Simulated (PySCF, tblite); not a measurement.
# C₇H₁₃BF₆SeSi, a complex of two parts: infrared bands, interaction energy, NMR shifts and electronic excitations

What infrared bands, interaction energy, NMR shifts and electronic excitations should one expect for `[SiH3]CB1CCCC1` with `FC(F)(F)[Se]C(F)(F)F`?

Programs: tblite 0.8.0 and PySCF 2.14.0. All values are calculated, for the isolated system unless a continuum is named. Atoms count from 0, parts from 1.

## 1. The system as given

29 atoms, charge 0, multiplicity 1; geometry: rigid parts in contact. Parts: 1 = atoms 0–19, `[SiH3]CB1CCCC1`, charge 0; 2 = atoms 20–28, `FC(F)(F)[Se]C(F)(F)F`, charge 0.

## 2. Docking the parts with GFN2-xTB

Job settings and geometry (Å):

```
{"job": {"kind": "dock", "xc": "GFN2-xTB", "basis": "xTB"}, "charge": 0, "multiplicity": 1, "parts": [{"atoms": "0-19", "charge": 0, "multiplicity": 1}, {"atoms": "20-28", "charge": 0, "multiplicity": 1}]}
Si     2.815001    -0.288335    -0.113630
C      1.348799    -0.273862    -1.342054
B      0.030181    -0.058603    -0.554191
C     -0.602827     1.328578    -0.127103
C     -1.963447     0.959194     0.485978
C     -1.761706    -0.429869     1.094214
C     -0.884733    -1.183500     0.081141
H      4.048095    -0.536242    -0.868595
H      2.641423    -1.350316     0.880565
H      2.918788     1.003291     0.571252
H      1.551019     0.514251    -2.067568
H      1.375822    -1.224645    -1.874783
H      0.030916     1.775085     0.645756
H     -0.703243     2.085253    -0.906251
H     -2.309717     1.684403     1.223588
H     -2.712623     0.900352    -0.306628
H     -1.221781    -0.336620     2.039247
H     -2.709274    -0.931886     1.295261
H     -1.525962    -1.611091    -0.696068
H     -0.364727    -2.025439     0.539869
F      0.492793     1.950315    -7.072079
C      0.706177     2.461994    -5.869481
F      1.722389     3.307575    -5.951356
F     -0.375993     3.126139    -5.495401
Se     1.069088     1.035210    -4.524819
C      2.907009     0.645875    -5.193326
F      2.916632     0.518299    -6.511586
F      3.319440    -0.487757    -4.648651
F      3.756550     1.606099    -4.862311
```

With the program's defaults for keys left out, this is: GFN2-xTB search for minima from random contacts, gas phase.

Run with:

```sh
OMP_NUM_THREADS=1 python cluster_run.py task.json out
```

One launch serves the whole session: the jobs run in the order shown.

The log of the run:

```text
step      E/eV     max force
  0   -1527.56917    0.203
  1   -1527.57115    0.169
  2   -1527.57362    0.135
  3   -1527.57528    0.123
  4   -1527.57701    0.096
  5   -1527.57817    0.095
  6   -1527.57920    0.099
  7   -1527.58015    0.083
  8   -1527.58111    0.073
  9   -1527.58202    0.106
 10   -1527.58304    0.120
 11   -1527.58438    0.120
 12   -1527.58630    0.133
 13   -1527.58877    0.128
 14   -1527.59128    0.144
 15   -1527.59350    0.142
 16   -1527.59591    0.132
 17   -1527.59934    0.163
 18   -1527.60401    0.204
 19   -1527.60922    0.194
 20   -1527.61349    0.153
 21   -1527.61601    0.087
 22   -1527.61762    0.078
 23   -1527.61908    0.081
 24   -1527.62068    0.082
 25   -1527.62234    0.078
 26   -1527.62384    0.114
 27   -1527.62508    0.091
 28   -1527.62641    0.092
 29   -1527.62774    0.072
 30   -1527.62862    0.076
 31   -1527.62966    0.061
 32   -1527.63045    0.068
 33   -1527.63136    0.081
 34   -1527.63251    0.075
 35   -1527.63386    0.073
 36   -1527.63501    0.066
 37   -1527.63584    0.056
 38   -1527.63653    0.061
 39   -1527.63724    0.052
 40   -1527.63802    0.060
 41   -1527.63888    0.079
 42   -1527.63996    0.084
 43   -1527.64154    0.085
 44   -1527.64381    0.113
 45   -1527.64633    0.116
 46   -1527.64826    0.077
 47   -1527.64935    0.062
 48   -1527.65005    0.057
 49   -1527.65079    0.061
 50   -1527.65145    0.054
 51   -1527.65188    0.053
 52   -1527.65220    0.059
 53   -1527.65256    0.051
 54   -1527.65337    0.055
 55   -1527.65403    0.054
 56   -1527.65462    0.060
 57   -1527.65510    0.051
 58   -1527.65567    0.039
 59   -1527.65629    0.050
 60   -1527.65686    0.041
 61   -1527.65736    0.052
 62   -1527.65788    0.052
 63   -1527.65849    0.045
 64   -1527.65907    0.044
 65   -1527.65944    0.029
 66   -1527.65966    0.025
 67   -1527.65985    0.027
 68   -1527.66004    0.035
 69   -1527.66022    0.030
 70   -1527.66038    0.030
 71   -1527.66055    0.024
 72   -1527.66072    0.023
 73   -1527.66091    0.024
 74   -1527.66111    0.028
 75   -1527.66134    0.033
 76   -1527.66164    0.041
 77   -1527.66198    0.040
 78   -1527.66230    0.038
 79   -1527.66262    0.035
 80   -1527.66300    0.041
 81   -1527.66345    0.050
 82   -1527.66393    0.046
 83   -1527.66436    0.048
 84   -1527.66473    0.045
 85   -1527.66513    0.054
 86   -1527.66558    0.060
 87   -1527.66595    0.040
 88   -1527.66619    0.033
 89   -1527.66638    0.028
 90   -1527.66657    0.032
 91   -1527.66676    0.032
 92   -1527.66697    0.027
 93   -1527.66719    0.030
 94   -1527.66741    0.031
 95   -1527.66764    0.032
 96   -1527.66793    0.037
 97   -1527.66833    0.056
 98   -1527.66896    0.075
 99   -1527.66982    0.071
100   -1527.67074    0.078
101   -1527.67159    0.076
102   -1527.67235    0.066
103   -1527.67318    0.071
104   -1527.67410    0.073
105   -1527.67514    0.078
106   -1527.67627    0.081
107   -1527.67765    0.089
108   -1527.67906    0.109
109   -1527.68041    0.093
110   -1527.68151    0.063
111   -1527.68271    0.094
112   -1527.68400    0.090
113   -1527.68553    0.094
114   -1527.68653    0.075
115   -1527.68754    0.089
116   -1527.68850    0.110
117   -1527.68961    0.092
118   -1527.69061    0.079
119   -1527.69138    0.061
120   -1527.69196    0.061
121   -1527.69256    0.062
122   -1527.69320    0.058
123   -1527.69378    0.062
124   -1527.69432    0.052
125   -1527.69505    0.076
126   -1527.69593    0.079
127   -1527.69678    0.072
128   -1527.69744    0.052
129   -1527.69804    0.049
130   -1527.69873    0.055
131   -1527.69947    0.074
132   -1527.70017    0.061
133   -1527.70078    0.060
134   -1527.70132    0.043
135   -1527.70184    0.059
136   -1527.70234    0.058
137   -1527.70288    0.040
138   -1527.70336    0.047
139   -1527.70370    0.033
140   -1527.70391    0.028
141   -1527.70406    0.027
142   -1527.70422    0.030
143   -1527.70440    0.026
144   -1527.70455    0.024
145   -1527.70469    0.020
146   -1527.70483    0.029
147   -1527.70498    0.027
148   -1527.70510    0.021
149   -1527.70518    0.016
150   -1527.70527    0.023
151   -1527.70538    0.028
152   -1527.70551    0.025
153   -1527.70562    0.019
154   -1527.70571    0.020
155   -1527.70581    0.022
156   -1527.70596    0.026
157   -1527.70614    0.028
158   -1527.70633    0.031
159   -1527.70653    0.038
160   -1527.70677    0.038
161   -1527.70710    0.040
162   -1527.70752    0.043
163   -1527.70795    0.041
164   -1527.70836    0.044
165   -1527.70877    0.044
166   -1527.70922    0.049
167   -1527.70967    0.050
168   -1527.71007    0.038
169   -1527.71038    0.029
170   -1527.71064    0.026
171   -1527.71091    0.026
172   -1527.71119    0.033
173   -1527.71152    0.041
174   -1527.71187    0.040
175   -1527.71223    0.035
176   -1527.71257    0.045
177   -1527.71284    0.050
178   -1527.71310    0.057
179   -1527.71337    0.036
180   -1527.71369    0.033
181   -1527.71403    0.040
182   -1527.71450    0.045
183   -1527.71492    0.039
184   -1527.71523    0.034
185   -1527.71542    0.026
186   -1527.71559    0.032
187   -1527.71578    0.027
188   -1527.71599    0.027
189   -1527.71618    0.028
190   -1527.71634    0.032
191   -1527.71648    0.028
192   -1527.71664    0.023
193   -1527.71685    0.026
194   -1527.71708    0.045
195   -1527.71734    0.048
196   -1527.71762    0.037
197   -1527.71789    0.033
198   -1527.71816    0.032
199   -1527.71841    0.047
200   -1527.71861    0.038
201   -1527.71861    0.038
202   -1527.72164    0.076
203   -1527.72237    0.022
204   -1527.72321    0.033
205   -1527.72293    0.103
206   -1527.72441    0.075
207   -1527.72485    0.054
208   -1527.72507    0.092
209   -1527.72631    0.052
210   -1527.72654    0.129
211   -1527.72760    0.117
212   -1527.72731    0.160
213   -1527.72597    0.128
214   -1527.72869    0.124
215   -1527.72784    0.131
216   -1527.72955    0.086
217   -1527.72791    0.236
218   -1527.73028    0.068
219   -1527.72991    0.084
220   -1527.73085    0.027
221   -1527.73096    0.118
222   -1527.73155    0.057
223   -1527.73233    0.071
224   -1527.73281    0.112
225   -1527.73420    0.043
226   -1527.73461    0.119
227   -1527.73421    0.139
228   -1527.73493    0.164
229   -1527.73442    0.205
230   -1527.73479    0.194
231   -1527.73420    0.128
232   -1527.73459    0.228
233   -1527.73463    0.155
234   -1527.73684    0.151
235   -1527.73631    0.152
236   -1527.73584    0.190
237   -1527.73591    0.137
238   -1527.73818    0.045
239   -1527.73828    0.049
240   -1527.73862    0.032
241   -1527.73864    0.037
242   -1527.73889    0.026
243   -1527.73903    0.032
244   -1527.73919    0.024
245   -1527.73925    0.022
246   -1527.73932    0.013

distinct minima (kcal/mol above the lowest): 0.00 0.50 1.80 4.02
binding energy -7.419 kcal/mol
```

It took 72 s on 1 thread of AMD EPYC 7R43, shared host.

Along the way:

| step | energy from step 0 (eV) | largest force (eV/Å) |
| --- | --- | --- |
| 0 | 0.0000 | 0.2030 |
| 10 | -0.0139 | 0.1194 |
| 20 | -0.0443 | 0.1529 |
| 30 | -0.0594 | 0.0758 |
| 40 | -0.0689 | 0.0605 |
| 50 | -0.0823 | 0.0540 |
| 60 | -0.0877 | 0.0405 |
| 70 | -0.0912 | 0.0295 |
| 80 | -0.0938 | 0.0401 |
| 90 | -0.0974 | 0.0320 |
| 100 | -0.1016 | 0.0776 |
| 110 | -0.1123 | 0.0628 |
| 120 | -0.1228 | 0.0612 |
| 130 | -0.1296 | 0.0551 |
| 140 | -0.1347 | 0.0278 |
| 150 | -0.1361 | 0.0231 |
| 160 | -0.1376 | 0.0384 |
| 170 | -0.1415 | 0.0256 |
| 180 | -0.1445 | 0.0333 |
| 190 | -0.1472 | 0.0323 |
| 200 | -0.1494 | 0.0379 |
| 210 | -0.1574 | 0.1290 |
| 220 | -0.1617 | 0.0270 |
| 230 | -0.1656 | 0.1938 |
| 240 | -0.1695 | 0.0320 |
| 246 | -0.1701 | 0.0127 |

Distances of close pairs at the start and the end, largest changes first:

| bond | before (Å) | after (Å) | change (Å) |
| --- | --- | --- | --- |
| Se24–C25 | 1.994 | 1.981 | -0.013 |
| C21–Se24 | 1.994 | 1.985 | -0.009 |
| C3–H13 | 1.091 | 1.097 | +0.006 |
| C1–H10 | 1.090 | 1.094 | +0.004 |
| C21–F23 | 1.324 | 1.328 | +0.004 |
| C25–F27 | 1.324 | 1.327 | +0.004 |
| Si0–C1 | 1.913 | 1.916 | +0.004 |
| B2–C6 | 1.583 | 1.580 | -0.003 |

Contacts between the parts in the structure taken on (a selection, picked against the atoms' radii; other short pairs can be missing):

| atoms | distance (Å) | kind (by distance and angle) | angle (°) |
| --- | --- | --- | --- |
| B2···Se24 | 3.17 | inside the van der Waals sum | – |

Minima and a leading contact of each: 0.00 kcal/mol, B2···Se24 3.17 Å (inside the van der Waals sum); 0.50 kcal/mol, B2···Se24 3.30 Å (inside the van der Waals sum); 1.80 kcal/mol, H11···Se24 2.50 Å (weak hydrogen bond); 4.02 kcal/mol, H11···Se24 2.93 Å (at van der Waals distance).

## 3. Harmonic vibrations: GFN2-xTB

Job settings and geometry (Å):

```
{"job": {"kind": "ir", "xc": "GFN2-xTB", "basis": "xTB"}, "charge": 0, "multiplicity": 1, "parts": [{"atoms": "0-19", "charge": 0, "multiplicity": 1}, {"atoms": "20-28", "charge": 0, "multiplicity": 1}]}
Si     3.239278    -0.362523     0.666099
C      2.256351    -0.079722    -0.954574
B      0.753317     0.144304    -0.639237
C      0.048044     1.537207    -0.374347
C     -1.444529     1.234272    -0.571419
C     -1.622413    -0.199256    -0.070104
C     -0.382139    -0.952564    -0.577350
H      4.649441    -0.557556     0.319179
H      2.728810    -1.552669     1.349979
H      3.102356     0.805495     1.538705
H      2.717579     0.781955    -1.447074
H      2.434986    -0.954431    -1.580020
H      0.218293     1.851478     0.658654
H      0.377016     2.371473    -1.005648
H     -2.097515     1.938722    -0.056637
H     -1.676428     1.276322    -1.640823
H     -1.626947    -0.200795     1.021745
H     -2.558261    -0.641235    -0.413018
H     -0.572870    -1.310476    -1.594442
H     -0.174024    -1.841669     0.018350
F     -1.341524     1.235715    -5.271177
C     -0.444113     2.121168    -4.856639
F      0.157670     2.630983    -5.922415
F     -1.084505     3.096171    -4.222850
Se     0.851832     1.312163    -3.588768
C      1.824205     0.305331    -4.991130
F      0.988154    -0.347481    -5.787634
F      2.618708    -0.578269    -4.399474
F      2.575217     1.100220    -5.741434
```

Method: GFN2-xTB harmonic vibrations, gas phase.

The log of the run:

```text
mode    cm-1     km/mol
  1       9.4      0.03
  2      14.7      0.05
  3      21.1      0.05
  4      21.6      0.04
  5      30.3      0.01
  6      45.3      0.18
  7      48.3      0.09
  8      54.2      0.64
  9      67.1      0.16
 10      84.5      0.84
 11      97.3      2.66
 12     101.5      1.20
 13     154.4      0.51
 14     211.0      4.00
 15     220.4      0.00
 16     242.0      0.10
 17     248.2      3.40
 18     257.1      0.98
 19     266.1      0.42
 20     294.6     20.20
 21     314.7     43.21
 22     350.6      5.37
 23     459.1      4.50
 24     463.8     10.59
 25     466.0      7.32
 26     467.0     14.12
 27     481.1      1.16
 28     509.8     32.05
 29     546.2     20.32
 30     558.2     13.92
 31     630.1     24.68
 32     644.1     46.31
 33     650.1     36.28
 34     712.8     35.52
 35     760.7      4.71
 36     773.0     42.72
 37     777.0    272.17
 38     781.2    236.78
 39     787.7    311.94
 40     810.1    164.24
 41     878.4     21.78
 42     926.0      2.09
 43     955.6      0.20
 44     973.2     79.60
 45    1002.7    284.86
 46    1020.6      3.19
 47    1033.8    233.59
 48    1038.0     36.59
 49    1076.3    106.11
 50    1076.9    194.61
 51    1084.3    140.44
 52    1091.9      6.40
 53    1101.7    562.40
 54    1109.4     49.98
 55    1114.4    330.89
 56    1143.8     76.45
 57    1193.1     91.05
 58    1201.3     32.04
 59    1205.1      6.70
 60    1256.7      9.21
 61    1290.0     76.90
 62    1312.1      3.10
 63    1324.8      3.04
 64    1448.2      5.01
 65    1451.4      5.15
 66    1455.6     13.49
 67    1490.7      0.22
 68    1501.6      0.40
 69    2251.9    361.08
 70    2257.8    380.64
 71    2262.3    104.68
 72    2904.4     60.79
 73    2924.0     64.75
 74    2930.2     91.71
 75    2936.1     51.01
 76    2960.7     18.12
 77    2975.0     80.74
 78    2982.7     23.88
 79    2989.6     27.55
 80    2994.6     85.76
 81    2998.2     56.54
```

It took 14 s on 1 thread of AMD EPYC 7R43, shared host; peak memory 0.19 GiB.

The strongest bands and the atoms that carry them:

| cm⁻¹ | km/mol | atoms |
| --- | --- | --- |
| 788 | 311.9 | H7 32 %, H9 30 %, H8 26 % |
| 1003 | 284.9 | C21 29 %, C25 28 % |
| 1102 | 562.4 | C25 37 %, C21 33 % |
| 1114 | 330.9 | C21 37 %, C25 35 % |
| 2252 | 361.1 | H7 90 % |
| 2258 | 380.6 | H8 56 %, H9 40 % |

Strongest bands of the parts alone (cm⁻¹, km/mol): part 1: 796 (353), 2235 (400), 2246 (370); part 2: 993 (342), 1091 (336), 1111 (637). Tight-binding stretches of bonds to Ge, As and heavier atoms can be hundreds of cm⁻¹ off.

On forming the cluster at 298.15 K and 1 atm (harmonic, kcal/mol): zero-point energy +0.01, all enthalpy terms beyond the electronic energy +0.88, −TΔS +11.01.

(Part 1 of 4 ends here.)
